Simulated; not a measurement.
# AuBr3 (ReO3 type): one cell, many starting occupations

Aim: start the open shells of AuBr3 (ReO3 type) from different occupation matrices at one fixed cell, and see in which states the SCF ends. Cell and atoms stay fixed. The cell was built by placing the elements on the sites of a structure type; the runs don't test whether it is the stable form.

Program: an electronic-structure code. Level of theory: DFT PBE+U (U = 8 eV, J = 0.9 eV on Au d), plane waves, PAW, no spin–orbit coupling unless a run says so. These are calculated values, not measurements.

## Step 1: The structure to begin with

The structure is cubic, space group Pm-3m (No. 221). The conventional cell has a = 5.657 Å, b = 5.657 Å, c = 5.657 Å, α = 90.00°, β = 90.00°, γ = 90.00°. Au (site symmetry m-3m) has 6 Br at 2.83 Å in its first shell of neighbours. Around Br (site symmetry 4/mmm) lie 2 Au at 2.83 Å.

Coordinates:

```
Au Br
1.0
     5.65722    0.00000    0.00000
     0.00000    5.65722    0.00000
     0.00000    0.00000    5.65722
Au Br
1 3
Cartesian
  0.0000 0.0000 0.0000
  2.8286 0.0000 0.0000
  0.0000 0.0000 2.8286
  0.0000 2.8286 0.0000
```

Magnetic order typed: ferromagnetic.

The runs: from atoms, symmetry kept, no search; natural orbitals of the symmetric run, filled by rank; random orbitals: single harmonics, first filling; random orbitals: fully mixed, first filling; random orbitals: drawn by pairs, first filling; from atoms, default search.

## Step 2: From atoms, symmetry kept, no search

File input.yaml:

```yaml
crystal:
  lattice:
    - [5.65721963, 0.0, 0.0]
    - [0.0, 5.65721963, 0.0]
    - [0.0, 0.0, 5.65721963]
  atoms:
    - { symbol: Au, position: [0.0, 0.0, 0.0], spin: 2.0 }
    - { symbol: Br, position: [0.5, 0.0, 0.0] }
    - { symbol: Br, position: [0.0, 0.0, 0.5] }
    - { symbol: Br, position: [0.0, 0.5, 0.0] }
basis:
  ecutwfc: 420
  ecutrho_ratio: 4
kpoints:
  mp_grid: { grid: [4, 4, 4] }
hamiltonian:
  xc: pbe
  hubbard: { sites: [{ site: 0, l: d, u: 8.0, j: 0.9 }] }
scf:
  occupations: { method: gaussian, width: 0.05 }
  lower_state_search: "off"
  max_iter: 150
output:
  forces: true
  stress: true
  eigenvalues: true
  populations: true
  hubbard: { sites: [{ site: 0, l: d }] }
magnetization:
  spin_polarized: true
```

Command:

```
> dft run input.yaml --threads 2 --pin off --max-ram 3072MiB --backend cpu --events-out ev --progress --plain --runs-dir out
```

Log, cut to the lines that bear on the results:

```text
Warning: RAYON_NUM_THREADS=2 ignored (pool sized by the plan → 2); use --threads N
Au: projections on atomic orbitals take those of the free atom [Kr 4d10 4f14] 5s2 5p6 5d10 6s1, of charge +0.00 (hamiltonian.pseudopotentials.projection_atoms); the dataset's partial waves leave at most 9.9e-5 of an orbital's norm unspanned inside its sphere
Br: projections on atomic orbitals take those of the free atom [Ar 3d10] 4s2 4p5, of charge +0.00 (hamiltonian.pseudopotentials.projection_atoms); the dataset's partial waves leave at most 2.8e-6 of an orbital's norm unspanned inside its sphere
[...]
Pseudopotentials: kind: paw
Pseudopotential: Au, paw, valence charge 19, recommended cutoff 420 eV (normal), Au.paw
[...]
[... band rows left out ...]
[...]
Occupation matrices written to <dir>
--- Löwdin populations: 4 sites ---
  site symbol       q [e]    m [muB]
     0     Au     18.4692     0.0311
     1     Br      7.1380     0.3546
     2     Br      7.1380     0.3546
     3     Br      7.1380     0.3546
  spilling = 0.002918 (of n_electrons = 40.000000)
--- Occupation matrices: 1 shell (run DFT+U table (all-electron-ortho-atomic); ε = 2.82e-5) ---
  Au0 d_5D: site group Oh (m-3m)
  Au0 d_5D up     Tr n = 4.9061  λ = 0.955 0.955 0.999 0.999 0.999  [2× z2 0.50 (Eg 1.00) Eg(1.00) | 3× xz 0.33 (T2g 1.00) T2g(1.00)]
  Au0 d_5D dn     Tr n = 4.8594  λ = 0.932 0.932 0.999 0.999 0.999  [2× z2 0.50 (Eg 1.00) Eg(1.00) | 3× xz 0.33 (T2g 1.00) T2g(1.00)]
  Tr n, λ and their labels are of the run-group-symmetrised matrices; stabiliser: 48 of 96 elements of G0×{1,Θ} (closed), max defect 3.3e-15 at τ = 6.0e-6
```

Wall time 12 s (2 threads of Arm Neoverse N1, shared host); peak memory 0.46 GiB.

End state: no gap, pressure -2.5 GPa, moments in spheres Au 0.05; Br 0.28 μB, largest force component 0.00 eV/Å, 48 symmetry operations imposed.

How the shells are filled (orbitals counted by the eigenvalues of the occupation matrices):

| shell | channel | electrons | over 0.8 | 0.2 to 0.8 | under 0.2 |
| --- | --- | --- | --- | --- | --- |
| Au 5d (atom 1) | up | 4.91 | 5 | 0 | 0 |
| Au 5d (atom 1) | down | 4.86 | 5 | 0 | 0 |

(Part 1 of 4 ends here.)
